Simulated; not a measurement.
# As2S: one candidate of a structure search, part 2 of 3

The task: take a trial cell of As2S to zero force and stress.

DFT PBE, scalar-relativistic, plane waves, PAW. Earlier steps stand in the parts before.

## Step 3: Coarse relaxation

input.yaml: that of step 2 with these lines changed.

```diff
@@ -22 +22,6 @@
   eigenvalues: true
+relax:
+  adjacent_minimum: "off"
+  f_tol: 0.04
+  max_steps: 70
+  cell: { stress_tol: 0.4 }
```

Run with:

```bash
$ dft run input.yaml --threads 1 --pin off --max-ram 2560MiB --backend cpu --events-out ev --progress --plain --runs-dir out
```

The program printed:

```text
Warning: RAYON_NUM_THREADS=1 ignored (pool sized by the plan → 1); use --threads N
Engine: dft, x86_64-unknown-linux-gnu
Pseudopotentials: kind: paw
Pseudopotential: As, paw, valence charge 15, recommended cutoff 420 eV (normal), As.paw
Pseudopotential: S, paw, valence charge 6, recommended cutoff 420 eV (normal), S.paw
Functional definition: PBE
  parameter kappa = 0.804
  parameter beta = 0.06672455060314922
  exchange = pbe_x(kappa = kappa, mu = beta*pi^2/3)
  correlation = pbe_c(beta = beta)
Crystal: 3 atoms, lattice volume = 65.495 Å³
Basis set: ecut = 420 eV, 1275 PW (Γ), exchange–correlation on 60×60×60 points (8 copies of the dense FFT grid, shifted against one another)
Bands: 22, of which v1, the nominal top of the filled ones, is band 18 counted from 1 (17 counted from 0)
Symmetry: 24 space group operations
Space group: P6/mmm (ITA 191), of the structure as read, at distance tolerance 4.0e-5 Å
k-points: 21 of 144
Non-local potential: As, projectors of the file, l = 0: 2, l = 1: 2, l = 2: 3, l = 3: 1
Non-local potential: S, projectors of the file, l = 0: 2, l = 1: 2, l = 2: 2
PAW form: soft (Blöchl's): semilocal exchange-correlation on the pseudo side does not see the compensation charge
PAW one-centre angular grid: As, 590 points (default); XC on 64 Gauss nodes
PAW one-centre angular grid: S, 110 points (default); XC on 64 Gauss nodes
Initial density: superposition of atomic densities (neutral atoms: chi_scale 0, normalization atom), corrected by the library's trained network
Initial wavefunctions: pseudopotential atomic-orbital guess
Functional: x = pbe(κ = 0.804, μ = 0.2195149727645171), c = pbe(β = 0.06672455060314922)
SCF iter   1: F=—  HF=-10611.961755 eV  |F-HF|=—  |Δ(HF+E_count)|=         —  Δρ=1.89e-3  dr2=2.14e-3  ethr=1.77e-3  ⟨swp⟩=5.3  Hψ=2094  notcnv=0
preconditioner: auto → Kerker (q_TF=auto, 2.469 Å⁻¹)  [metal: Δε(μ)=0.084 eV  Ē_g=8.733 eV  σ=0.100 eV  W_gap=0.39  n_scr=20 (ndim 8)  ℏωp=18.4 eV  f_vac=0.001  D(μ)=3.37/eV (n_scr^D=22)]
SCF iter   2: F=—  HF=-10611.961902 eV  |F-HF|=—  |Δ(HF+E_count)|=   1.47e-4  Δρ=1.15e-3  dr2=9.38e-4  ethr=5.94e-6  ⟨swp⟩=1.1  Hψ=634  notcnv=0
SCF iter   3: F=—  HF=-10611.962178 eV  |F-HF|=—  |Δ(HF+E_count)|=   2.76e-4  Δρ=2.93e-4  dr2=1.13e-4  ethr=2.61e-6  ⟨swp⟩=2.9  Hψ=850  notcnv=0
SCF iter   4: F=—  HF=-10611.962136 eV  |F-HF|=—  |Δ(HF+E_count)|=   4.20e-5  Δρ=1.96e-4  dr2=4.68e-5  ethr=3.15e-7  ⟨swp⟩=2.0  Hψ=825  notcnv=0
SCF iter   5: F=—  HF=-10611.962161 eV  |F-HF|=—  |Δ(HF+E_count)|=   2.56e-5  Δρ=1.01e-4  dr2=1.14e-5  ethr=1.30e-7  ⟨swp⟩=2.9  Hψ=815  notcnv=0
SCF iter   6: F=—  HF=-10611.962160 eV  |F-HF|=—  |Δ(HF+E_count)|=   1.05e-6  Δρ=4.48e-5  dr2=1.40e-6  ethr=3.16e-8  ⟨swp⟩=2.0  Hψ=560  notcnv=0
SCF iter   7: F=-10611.962160 eV  HF=-10611.962160 eV  |F-HF|=7.51e-8  |Δ(HF+E_count)|=   1.03e-7  Δρ=7.37e-6  dr2=5.56e-8  ethr=2.78e-10  ⟨swp⟩=3.3  Hψ=2022  notcnv=0
SCF 1 converged in 7 iterations: F = -10611.962160 eV  dr2 = 5.56e-8
relax step   1: F+E_penalty+E_count = -10611.96216018 eV  Δ(F+E_penalty+E_count) = +0.000e0 eV  max|allowed force component| = 7.401e-17 eV/Å  Δτ_max = 0.0000 Å  P = +4.767 GPa  Ω = 65.495 Å³  (7 SCF iters, dr2 threshold 1.00e-7 eV, accepted)
Crystal: 3 atoms, lattice volume = 66.289 Å³
Basis set: ecut = 420 eV, 1281 PW (Γ), exchange–correlation on 60×60×60 points (8 copies of the dense FFT grid, shifted against one another)
Initial density: handed on by an earlier stage of this run
Initial wavefunctions: those handed on with the density
iter 1 solved again at ethr=1.06e-5 eV; its pass at ethr=3.10e-3 eV (dr2=3.81e-3 eV) is discarded
SCF iter   1: F=—  HF=-10612.309505 eV  |F-HF|=—  |Δ(HF+E_count)|=         —  Δρ=2.42e-3  dr2=3.90e-3  ethr=1.06e-5  ⟨swp⟩=1.6  Hψ=3063  notcnv=0
preconditioner: auto → Kerker (q_TF=auto, 2.464 Å⁻¹)  [metal: Δε(μ)=0.059 eV  Ē_g=8.464 eV  σ=0.100 eV  W_gap=0.31  n_scr=20 (ndim 8)  ℏωp=18.2 eV  f_vac=0.000  D(μ)=2.70/eV (n_scr^D=20)]
SCF iter   2: F=—  HF=-10612.309371 eV  |F-HF|=—  |Δ(HF+E_count)|=   1.34e-4  Δρ=1.43e-3  dr2=1.44e-3  ethr=1.06e-5  ⟨swp⟩=1.0  Hψ=462  notcnv=0
SCF iter   3: F=—  HF=-10612.309385 eV  |F-HF|=—  |Δ(HF+E_count)|=   1.35e-5  Δρ=3.57e-4  dr2=1.81e-4  ethr=4.00e-6  ⟨swp⟩=2.1  Hψ=617  notcnv=0
SCF iter   4: F=—  HF=-10612.309419 eV  |F-HF|=—  |Δ(HF+E_count)|=   3.45e-5  Δρ=1.86e-4  dr2=5.52e-5  ethr=5.03e-7  ⟨swp⟩=2.0  Hψ=782  notcnv=0
SCF iter   5: F=—  HF=-10612.309419 eV  |F-HF|=—  |Δ(HF+E_count)|=   4.89e-7  Δρ=9.63e-5  dr2=1.25e-5  ethr=1.53e-7  ⟨swp⟩=2.1  Hψ=814  notcnv=0
SCF iter   6: F=—  HF=-10612.309418 eV  |F-HF|=—  |Δ(HF+E_count)|=   7.55e-8  Δρ=2.69e-5  dr2=7.63e-7  ethr=3.46e-8  ⟨swp⟩=2.0  Hψ=844  notcnv=0
SCF iter   7: F=-10612.309419 eV  HF=-10612.309419 eV  |F-HF|=1.30e-8  |Δ(HF+E_count)|=   2.19e-7  Δρ=6.33e-6  dr2=3.96e-8  ethr=8.33e-10  ⟨swp⟩=6.5  Hψ=2194  notcnv=0
SCF 2 converged in 7 iterations: F = -10612.309419 eV  dr2 = 3.96e-8
relax step   2: F+E_penalty+E_count = -10612.30941867 eV  Δ(F+E_penalty+E_count) = -3.473e-1 eV  max|allowed force component| = 5.860e-17 eV/Å  Δτ_max = 0.0000 Å  P = +0.771 GPa  Ω = 66.289 Å³  energy of the carried Pulay correction = -3.864e-5 eV  (7 SCF iters, dr2 threshold 3.00e-7 eV, accepted)
Crystal: 3 atoms, lattice volume = 64.790 Å³
Basis set: ecut = 420 eV, 1267 PW (Γ), exchange–correlation on 60×60×60 points (8 copies of the dense FFT grid, shifted against one another)
iter 1 solved again at ethr=1.12e-5 eV; its pass at ethr=3.10e-3 eV (dr2=4.03e-3 eV) is discarded
SCF iter   1: F=—  HF=-10612.451736 eV  |F-HF|=—  |Δ(HF+E_count)|=         —  Δρ=2.25e-3  dr2=4.13e-3  ethr=1.12e-5  ⟨swp⟩=2.3  Hψ=3298  notcnv=0
preconditioner: auto → Resta (q_TF=auto, 2.474 Å⁻¹)  ε∞=5.8  [insulator: Δε(μ)=0.136 eV  Ē_g=8.433 eV  σ=0.100 eV  W_gap=0.59  n_scr=20 (ndim 8)  ℏωp=18.5 eV  f_vac=0.000  D(μ)=1.93/eV (n_scr^D=20)  ε∞_Penn≈5.8]
SCF iter   2: F=—  HF=-10612.451212 eV  |F-HF|=—  |Δ(HF+E_count)|=   5.24e-4  Δρ=1.24e-3  dr2=1.40e-3  ethr=1.12e-5  ⟨swp⟩=1.0  Hψ=462  notcnv=0
SCF iter   3: F=—  HF=-10612.451007 eV  |F-HF|=—  |Δ(HF+E_count)|=   2.05e-4  Δρ=1.95e-4  dr2=3.38e-5  ethr=3.89e-6  ⟨swp⟩=2.0  Hψ=606  notcnv=0
SCF iter   4: F=—  HF=-10612.451000 eV  |F-HF|=—  |Δ(HF+E_count)|=   6.59e-6  Δρ=6.97e-5  dr2=5.88e-6  ethr=9.39e-8  ⟨swp⟩=2.0  Hψ=836  notcnv=0
SCF iter   5: F=—  HF=-10612.450993 eV  |F-HF|=—  |Δ(HF+E_count)|=   6.95e-6  Δρ=2.75e-5  dr2=4.31e-7  ethr=1.63e-8  ⟨swp⟩=2.0  Hψ=841  notcnv=0
SCF iter   6: F=-10612.450993 eV  HF=-10612.450993 eV  |F-HF|=5.76e-9  |Δ(HF+E_count)|=   1.14e-7  Δρ=8.62e-6  dr2=6.09e-8  ethr=8.33e-10  ⟨swp⟩=6.3  Hψ=2416  notcnv=0
SCF 3 converged in 6 iterations: F = -10612.450993 eV  dr2 = 6.09e-8
relax step   3: F+E_penalty+E_count = -10612.45099348 eV  Δ(F+E_penalty+E_count) = -1.416e-1 eV  max|allowed force component| = 1.542e-17 eV/Å  Δτ_max = 0.0000 Å  P = -0.169 GPa  Ω = 64.790 Å³  energy of the carried Pulay correction = +1.508e-4 eV  (6 SCF iters, dr2 threshold 3.00e-7 eV, accepted)
Crystal: 3 atoms, lattice volume = 62.370 Å³
Basis set: ecut = 420 eV, 1207 PW (Γ), exchange–correlation on 60×60×60 points (8 copies of the dense FFT grid, shifted against one another)
iter 1 solved again at ethr=7.03e-6 eV; its pass at ethr=3.10e-3 eV (dr2=2.53e-3 eV) is discarded
SCF iter   1: F=—  HF=-10612.506557 eV  |F-HF|=—  |Δ(HF+E_count)|=         —  Δρ=1.57e-3  dr2=2.49e-3  ethr=7.03e-6  ⟨swp⟩=2.1  Hψ=3385  notcnv=0
preconditioner: auto → Kerker (q_TF=auto, 2.490 Å⁻¹)  [metal: Δε(μ)=0.057 eV  Ē_g=8.487 eV  σ=0.100 eV  W_gap=0.31  n_scr=20 (ndim 8)  ℏωp=18.8 eV  f_vac=0.000  D(μ)=2.94/eV (n_scr^D=26)]
SCF iter   2: F=—  HF=-10612.506240 eV  |F-HF|=—  |Δ(HF+E_count)|=   3.18e-4  Δρ=7.43e-4  dr2=3.77e-4  ethr=6.91e-6  ⟨swp⟩=1.4  Hψ=471  notcnv=0
SCF iter   3: F=—  HF=-10612.506253 eV  |F-HF|=—  |Δ(HF+E_count)|=   1.30e-5  Δρ=2.51e-4  dr2=3.06e-5  ethr=1.05e-6  ⟨swp⟩=2.5  Hψ=788  notcnv=0
SCF iter   4: F=—  HF=-10612.506217 eV  |F-HF|=—  |Δ(HF+E_count)|=   3.59e-5  Δρ=7.03e-5  dr2=4.28e-6  ethr=8.49e-8  ⟨swp⟩=2.0  Hψ=841  notcnv=0
SCF iter   5: F=—  HF=-10612.506217 eV  |F-HF|=—  |Δ(HF+E_count)|=   1.05e-7  Δρ=3.27e-5  dr2=1.43e-6  ethr=1.19e-8  ⟨swp⟩=2.0  Hψ=801  notcnv=0
SCF iter   6: F=-10612.506217 eV  HF=-10612.506217 eV  |F-HF|=2.07e-7  |Δ(HF+E_count)|=   1.43e-7  Δρ=1.37e-5  dr2=2.69e-7  ethr=8.33e-10  ⟨swp⟩=4.2  Hψ=2308  notcnv=0
SCF 4 converged in 6 iterations: F = -10612.506217 eV  dr2 = 2.69e-7
relax step   4: F+E_penalty+E_count = -10612.50621683 eV  Δ(F+E_penalty+E_count) = -5.522e-2 eV  max|allowed force component| = 3.238e-17 eV/Å  Δτ_max = 0.0000 Å  P = +0.189 GPa  Ω = 62.370 Å³  energy of the carried Pulay correction = +4.395e-4 eV  (6 SCF iters, dr2 threshold 3.00e-7 eV, accepted)
Crystal: 3 atoms, lattice volume = 60.926 Å³
iter 1 solved again at ethr=2.24e-6 eV; its pass at ethr=3.10e-3 eV (dr2=8.08e-4 eV) is discarded
SCF iter   1: F=—  HF=-10612.537703 eV  |F-HF|=—  |Δ(HF+E_count)|=         —  Δρ=1.25e-3  dr2=9.56e-4  ethr=2.24e-6  ⟨swp⟩=2.4  Hψ=3321  notcnv=0
preconditioner: auto → Kerker (q_TF=auto, 2.499 Å⁻¹)  [metal: Δε(μ)=0.046 eV  Ē_g=8.502 eV  σ=0.100 eV  W_gap=0.25  n_scr=20 (ndim 8)  ℏωp=19.0 eV  f_vac=0.000  D(μ)=3.72/eV (n_scr^D=32)]
SCF iter   2: F=—  HF=-10612.537598 eV  |F-HF|=—  |Δ(HF+E_count)|=   1.05e-4  Δρ=7.71e-4  dr2=4.03e-4  ethr=2.24e-6  ⟨swp⟩=1.0  Hψ=462  notcnv=0
SCF iter   3: F=—  HF=-10612.537560 eV  |F-HF|=—  |Δ(HF+E_count)|=   3.87e-5  Δρ=1.64e-4  dr2=1.82e-5  ethr=1.12e-6  ⟨swp⟩=2.2  Hψ=841  notcnv=0
SCF iter   4: F=—  HF=-10612.537508 eV  |F-HF|=—  |Δ(HF+E_count)|=   5.20e-5  Δρ=1.12e-4  dr2=6.03e-6  ethr=5.04e-8  ⟨swp⟩=2.0  Hψ=843  notcnv=0
SCF iter   5: F=—  HF=-10612.537511 eV  |F-HF|=—  |Δ(HF+E_count)|=   2.91e-6  Δρ=2.06e-5  dr2=3.14e-7  ethr=1.68e-8  ⟨swp⟩=2.1  Hψ=646  notcnv=0
SCF iter   6: F=-10612.537511 eV  HF=-10612.537511 eV  |F-HF|=3.68e-9  |Δ(HF+E_count)|=   1.92e-8  Δρ=6.26e-6  dr2=2.92e-8  ethr=8.33e-10  ⟨swp⟩=5.9  Hψ=2241  notcnv=0
SCF 5 converged in 6 iterations: F = -10612.537511 eV  dr2 = 2.92e-8
relax step   5: F+E_penalty+E_count = -10612.53751076 eV  Δ(F+E_penalty+E_count) = -3.129e-2 eV  max|allowed force component| = 2.313e-17 eV/Å  Δτ_max = 0.0000 Å  P = +0.041 GPa  Ω = 60.926 Å³  energy of the carried Pulay correction = +6.188e-4 eV  (6 SCF iters, dr2 threshold 3.00e-7 eV, accepted)
Crystal: 3 atoms, lattice volume = 58.524 Å³
Basis set: ecut = 420 eV, 1169 PW (Γ), exchange–correlation on 60×60×60 points (8 copies of the dense FFT grid, shifted against one another)
iter 1 solved again at ethr=9.51e-6 eV; its pass at ethr=3.10e-3 eV (dr2=3.42e-3 eV) is discarded
SCF iter   1: F=—  HF=-10612.673144 eV  |F-HF|=—  |Δ(HF+E_count)|=         —  Δρ=2.31e-3  dr2=3.42e-3  ethr=9.51e-6  ⟨swp⟩=2.0  Hψ=3441  notcnv=0
preconditioner: auto → Kerker (q_TF=auto, 2.516 Å⁻¹)  [metal: Δε(μ)=0.054 eV  Ē_g=8.573 eV  σ=0.100 eV  W_gap=0.29  n_scr=20 (ndim 8)  ℏωp=19.4 eV  f_vac=0.000  D(μ)=1.45/eV (n_scr^D=8)]
SCF iter   2: F=—  HF=-10612.672806 eV  |F-HF|=—  |Δ(HF+E_count)|=   3.38e-4  Δρ=1.45e-3  dr2=1.39e-3  ethr=9.49e-6  ⟨swp⟩=1.0  Hψ=462  notcnv=0
SCF iter   3: F=—  HF=-10612.672680 eV  |F-HF|=—  |Δ(HF+E_count)|=   1.27e-4  Δρ=2.72e-4  dr2=4.55e-5  ethr=3.86e-6  ⟨swp⟩=2.0  Hψ=623  notcnv=0
SCF iter   4: F=—  HF=-10612.672660 eV  |F-HF|=—  |Δ(HF+E_count)|=   1.97e-5  Δρ=8.49e-5  dr2=3.37e-6  ethr=1.27e-7  ⟨swp⟩=2.1  Hψ=652  notcnv=0
SCF iter   5: F=-10612.672662 eV  HF=-10612.672662 eV  |F-HF|=3.13e-8  |Δ(HF+E_count)|=   1.74e-6  Δρ=1.26e-5  dr2=8.20e-8  ethr=8.33e-10  ⟨swp⟩=4.9  Hψ=2649  notcnv=0
SCF 6 converged in 5 iterations: F = -10612.672662 eV  dr2 = 8.20e-8
relax step   6: F+E_penalty+E_count = -10612.67266152 eV  Δ(F+E_penalty+E_count) = -1.352e-1 eV  max|allowed force component| = 2.467e-17 eV/Å  Δτ_max = 0.0000 Å  P = -0.118 GPa  Ω = 58.524 Å³  energy of the carried Pulay correction = +9.208e-4 eV  (5 SCF iters, dr2 threshold 3.00e-7 eV, accepted)
Crystal: 3 atoms, lattice volume = 56.008 Å³
Basis set: ecut = 420 eV, 1085 PW (Γ), exchange–correlation on 60×60×60 points (8 copies of the dense FFT grid, shifted against one another)
iter 1 solved again at ethr=7.05e-6 eV; its pass at ethr=3.10e-3 eV (dr2=2.54e-3 eV) is discarded
SCF iter   1: F=—  HF=-10612.752881 eV  |F-HF|=—  |Δ(HF+E_count)|=         —  Δρ=2.43e-3  dr2=2.54e-3  ethr=7.05e-6  ⟨swp⟩=2.0  Hψ=3464  notcnv=0
preconditioner: auto → Resta (q_TF=auto, 2.535 Å⁻¹)  ε∞=6.2  [insulator: Δε(μ)=0.136 eV  Ē_g=8.678 eV  σ=0.100 eV  W_gap=0.66  n_scr=20 (ndim 8)  ℏωp=19.8 eV  f_vac=0.000  D(μ)=0.82/eV (n_scr^D=6)  ε∞_Penn≈6.2]
SCF iter   2: F=—  HF=-10612.752537 eV  |F-HF|=—  |Δ(HF+E_count)|=   3.44e-4  Δρ=1.40e-3  dr2=9.08e-4  ethr=7.05e-6  ⟨swp⟩=1.0  Hψ=462  notcnv=0
SCF iter   3: F=—  HF=-10612.752423 eV  |F-HF|=—  |Δ(HF+E_count)|=   1.14e-4  Δρ=1.84e-4  dr2=1.07e-5  ethr=2.52e-6  ⟨swp⟩=2.0  Hψ=623  notcnv=0
SCF iter   4: F=—  HF=-10612.752403 eV  |F-HF|=—  |Δ(HF+E_count)|=   1.95e-5  Δρ=9.59e-5  dr2=2.89e-6  ethr=2.97e-8  ⟨swp⟩=2.0  Hψ=829  notcnv=0
SCF iter   5: F=—  HF=-10612.752404 eV  |F-HF|=—  |Δ(HF+E_count)|=   8.31e-7  Δρ=3.66e-5  dr2=5.68e-7  ethr=8.03e-9  ⟨swp⟩=2.0  Hψ=754  notcnv=0
SCF iter   6: F=-10612.752404 eV  HF=-10612.752404 eV  |F-HF|=1.05e-8  |Δ(HF+E_count)|=   1.91e-7  Δρ=8.99e-6  dr2=4.98e-8  ethr=8.33e-10  ⟨swp⟩=5.9  Hψ=2227  notcnv=0
SCF 7 converged in 6 iterations: F = -10612.752404 eV  dr2 = 4.98e-8
relax step   7: F+E_penalty+E_count = -10612.75240405 eV  Δ(F+E_penalty+E_count) = -7.974e-2 eV  max|allowed force component| = 1.465e-17 eV/Å  Δτ_max = 0.0000 Å  P = +0.414 GPa  Ω = 56.008 Å³  energy of the carried Pulay correction = +1.246e-3 eV  (6 SCF iters, dr2 threshold 3.00e-7 eV, accepted)
Crystal: 3 atoms, lattice volume = 56.115 Å³
iter 1 solved again at ethr=1.25e-7 eV; its pass at ethr=3.10e-3 eV (dr2=4.50e-5 eV) is discarded
SCF iter   1: F=—  HF=-10612.753015 eV  |F-HF|=—  |Δ(HF+E_count)|=         —  Δρ=2.15e-4  dr2=3.00e-5  ethr=1.25e-7  ⟨swp⟩=3.0  Hψ=2872  notcnv=0
preconditioner: auto → Kerker (q_TF=auto, 2.534 Å⁻¹)  [metal: Δε(μ)=0.083 eV  Ē_g=8.658 eV  σ=0.100 eV  W_gap=0.44  n_scr=20 (ndim 8)  ℏωp=19.8 eV  f_vac=0.000  D(μ)=0.87/eV (n_scr^D=6)]
SCF iter   2: F=—  HF=-10612.752992 eV  |F-HF|=—  |Δ(HF+E_count)|=   2.27e-5  Δρ=1.30e-4  dr2=1.15e-5  ethr=8.33e-8  ⟨swp⟩=1.0  Hψ=462  notcnv=0
SCF iter   3: F=—  HF=-10612.752989 eV  |F-HF|=—  |Δ(HF+E_count)|=   2.52e-6  Δρ=2.50e-5  dr2=5.10e-7  ethr=3.18e-8  ⟨swp⟩=2.2  Hψ=685  notcnv=0
SCF iter   4: F=-10612.752989 eV  HF=-10612.752989 eV  |F-HF|=4.79e-8  |Δ(HF+E_count)|=   2.03e-7  Δρ=1.12e-5  dr2=7.60e-8  ethr=8.33e-10  ⟨swp⟩=7.0  Hψ=2426  notcnv=0
SCF 8 converged in 4 iterations: F = -10612.752989 eV  dr2 = 7.60e-8
relax step   8: F+E_penalty+E_count = -10612.75298912 eV  Δ(F+E_penalty+E_count) = -5.851e-4 eV  max|allowed force component| = 5.474e-17 eV/Å  Δτ_max = 0.0000 Å  P = +0.131 GPa  Ω = 56.115 Å³  energy of the carried Pulay correction = +1.235e-3 eV  (4 SCF iters, dr2 threshold 3.00e-7 eV, accepted)
Basis set: ecut = 420 eV, 1085 PW (Γ), exchange–correlation on 60×60×48 points (8 copies of the dense FFT grid, shifted against one another)
Initial wavefunctions: pseudopotential atomic-orbital guess (no wavefunctions were taken with the density)
iter 1 solved again at ethr=2.16e-8 eV; its pass at ethr=3.10e-3 eV (dr2=7.78e-6 eV) is discarded
SCF iter   1: F=—  HF=-10612.754016 eV  |F-HF|=—  |Δ(HF+E_count)|=         —  Δρ=1.69e-4  dr2=1.31e-6  ethr=2.16e-8  ⟨swp⟩=3.0  Hψ=3083  notcnv=0
preconditioner: auto → Kerker (q_TF=auto, 2.534 Å⁻¹)  [metal: Δε(μ)=0.084 eV  Ē_g=8.657 eV  σ=0.100 eV  W_gap=0.45  n_scr=20 (ndim 8)  ℏωp=19.8 eV  f_vac=0.000  D(μ)=0.86/eV (n_scr^D=6)]
SCF iter   2: F=—  HF=-10612.754032 eV  |F-HF|=—  |Δ(HF+E_count)|=   1.55e-5  Δρ=9.04e-5  dr2=5.16e-7  ethr=3.64e-9  ⟨swp⟩=2.0  Hψ=834  notcnv=0
SCF iter   3: F=—  HF=-10612.754037 eV  |F-HF|=—  |Δ(HF+E_count)|=   5.31e-6  Δρ=3.38e-5  dr2=9.99e-8  ethr=1.43e-9  ⟨swp⟩=2.0  Hψ=617  notcnv=0
SCF iter   4: F=—  HF=-10612.754038 eV  |F-HF|=—  |Δ(HF+E_count)|=   7.34e-7  Δρ=3.13e-6  dr2=6.56e-9  ethr=2.78e-10  ⟨swp⟩=2.0  Hψ=630  notcnv=0
SCF iter   5: F=-10612.754038 eV  HF=-10612.754038 eV  |F-HF|=2.04e-10  |Δ(HF+E_count)|=  9.82e-10  Δρ=1.11e-6  dr2=9.19e-10  ethr=5.33e-12  ⟨swp⟩=4.0  Hψ=1466  notcnv=0
SCF 9 converged in 5 iterations: F = -10612.754038 eV  dr2 = 9.19e-10
relax step   9: F+E_penalty+E_count = -10612.75403791 eV  Δ(F+E_penalty+E_count) = -1.049e-3 eV  max|allowed force component| = 4.240e-17 eV/Å  Δτ_max = 0.0000 Å  P = +0.180 GPa  Ω = 56.115 Å³  stress off target by 2.74e-1 GPa  SCF on the basis re-selected at this cell (its energy is not comparable with the rows above)  (5 SCF iters)
basis re-selected at this cell: Δ(F+E_penalty+E_count) = -1.049e-3 eV, ΔP = +0.049 GPa vs the last step (what re-selecting the basis moved, of the pressure what is left beyond the Pulay correction that the steps carried, after the strain that the cell walked since its last selection, with what the two solves' SCF thresholds leave and, on support functions, any second-order correction that the steps lacked; it is no measure of the basis error at this ecutwfc). The dense FFT grid was sized anew with the basis: this SCF ran on 30×30×24 points, the steps before it on 30×30×30, so part of this shift can come from that change (see relax.cell in the input reference). This SCF's stress stands 2.74e-1 GPa from its target on what of the cell is left free (relax.cell.stress_tol is 4.00e-1 GPa) and its largest allowed force component is 4.24e-17 eV/Å (relax.f_tol is 4.00e-2 eV/Å): within both
SCF converged after 5 iterations
Free energy (F): -10612.754038 eV
Harris-Foulkes:  -10612.754038 eV  (|F-HF|=2.04e-10)
Internal energy: -10612.749720 eV  (E = F + TS)
E sigma→0 (E₀):  -10612.751879 eV
Entropy (-TS):   -0.004318 eV (-1.439 meV/atom)
Fermi energy:    10.432512 eV
--- Per-component energies (eV) ---
  E_band       = -439.935321
  E_kinetic    = 308.274359
  E_local      = -3432.747869  (includes V_loc(G=0)·N_el)
  E_nonlocal   = -1312.468326
  E_hartree    = 1889.784617
  E_xc         = -254.344635
  E_vxc        = -244.310964  (∫ρ·V_xc dr)
  E_paw        = -4268.870782  (= ΣΔE_a)
  E_vpaw       = 461.747105  (= ΣTr[D̂ρ^β])
  E_aug_tail   = 0.000019  (compensation charges beyond the density's cutoff)
  E_ewald      = -3542.377103
  E_smearing   = -0.004318  (= −TS)
  E_closure    = 0.000000  (closes the sum)
  Σ components = -10612.754038   (vs F -10612.754038, Δ=0.00e0)
--- Forces (eV/Å), atoms counted from 1 ---
  atom   1  As    -0.00000000    -0.00000000     0.00000000
  atom   2  As     0.00000000     0.00000000    -0.00000000
  atom   3  S     -0.00000000     0.00000000     0.00000000
  max |Σ_I F_I| component: 1.16e-17 eV/Å
--- Stress (GPa, compression-positive) ---
        0.273658      -0.000000      -0.000000
       -0.000000       0.273658      -0.000000
       -0.000000      -0.000000      -0.005922
  P = ⅓ Tr σ = 0.1805 GPa (1.805 kbar)
--- Band table (eV; the first three rows and the last of 21) ---
  k-point 0: bands = ["-25.6749", "-25.6731", "-25.6731", "-25.6496", "-25.6496", "-25.6265", "-25.6265", "-25.6196", "-25.6196", "-25.6162", "-4.6458", "0.3497", "3.0016", "6.5089", "6.5089", "6.7769", "6.7769", "8.9600", "13.3161", "15.1327", "15.4106", "15.6663"]
  k-point 1: bands = ["-25.6729", "-25.6729", "-25.6678", "-25.6519", "-25.6519", "-25.6263", "-25.6263", "-25.6213", "-25.6213", "-25.6088", "-3.9268", "-0.0607", "3.5603", "6.9986", "7.0142", "7.0142", "7.4581", "7.4581", "10.5936", "12.5484", "13.6488", "13.6488"]
  k-point 2: bands = ["-25.6727", "-25.6727", "-25.6608", "-25.6542", "-25.6542", "-25.6260", "-25.6260", "-25.6230", "-25.6230", "-25.6015", "-2.2868", "-1.6411", "4.3391", "6.8284", "7.6644", "7.6644", "8.0840", "8.6555", "8.6555", "10.3387", "11.4496", "11.4496"]
  k-point 20: bands = ["-25.7064", "-25.6734", "-25.6734", "-25.6581", "-25.6388", "-25.6388", "-25.6194", "-25.6067", "-25.6067", "-25.5914", "-1.1698", "0.0051", "0.0051", "4.1665", "5.5267", "5.5267", "10.1165", "11.3158", "11.3158", "11.8328", "11.8328", "16.6985"]
--- Relaxed structure (8 steps of the walk, 8 accepted, 1 SCFs on fresh bases) ---
  F+E_penalty+E_count = -10612.75403791 eV   max|allowed force component| = 4.240e-17 eV/Å   (the final SCF, on the basis selected at the relaxed cell)
  cell:  # Å, volume = 56.1148 Å³
    - [4.480422749720531, 3.1402991228817147e-9, 1.0050584239812856e-26]
    - [-2.2402113775798442, 3.880159919381558, 1.2418532502532354e-17]
    - [-9.940497214996524e-33, 1.5521948019055778e-17, 3.2278152699276705]
  atoms:
    - { symbol: As, position: [0.3333333333333333, 0.6666666666666666, 0.5] }
    - { symbol: As, position: [0.6666666666666667, 0.3333333333333333, 0.5] }
    - { symbol: S, position: [1.473657557059914e-35, -2.9997148840416446e-36, 0.0] }
```

It took 5.2 s on 1 thread of AMD EPYC 9R45 (Zen 5), shared host; peak memory 0.41 GiB.

Step by step:

```
step  E - E(step 1) (eV/cell)  largest force component (eV/Å)  pressure (GPa)  volume (Å³)
   1                   0.0000                          0.0000            4.77        65.50
   2                  -0.3473                          0.0000            0.77        66.29
   3                  -0.4888                          0.0000           -0.17        64.79
   4                  -0.5441                          0.0000            0.19        62.37
   5                  -0.5754                          0.0000            0.04        60.93
   6                  -0.7105                          0.0000           -0.12        58.52
   7                  -0.7902                          0.0000            0.41        56.01
   8                  -0.7908                          0.0000            0.13        56.11
   9                  -0.7919                          0.0000            0.18        56.11
```

Step 1 is the start. Step 9 repeats the geometry before it on a plane-wave basis chosen anew for that cell, so its energy need not be comparable with the rows above.

|  | before | after | change |
| --- | --- | --- | --- |
| a (Å) | 4.119 | 4.480 | +8.8 % |
| b (Å) | 4.119 | 4.480 | +8.8 % |
| c (Å) | 4.458 | 3.228 | -27.6 % |
| volume (Å³/atom) | 21.83 | 18.70 | -14.3 % |
| shortest distance (Å) | 2.378 | 2.587 | +8.8 % |
| space group (0.01 Å) | P6/mmm | P6/mmm | same |

Forces and stress were held to the start's 24 operations: a distortion of lower symmetry was not tested.

(Part 2 of 3 ends here.)
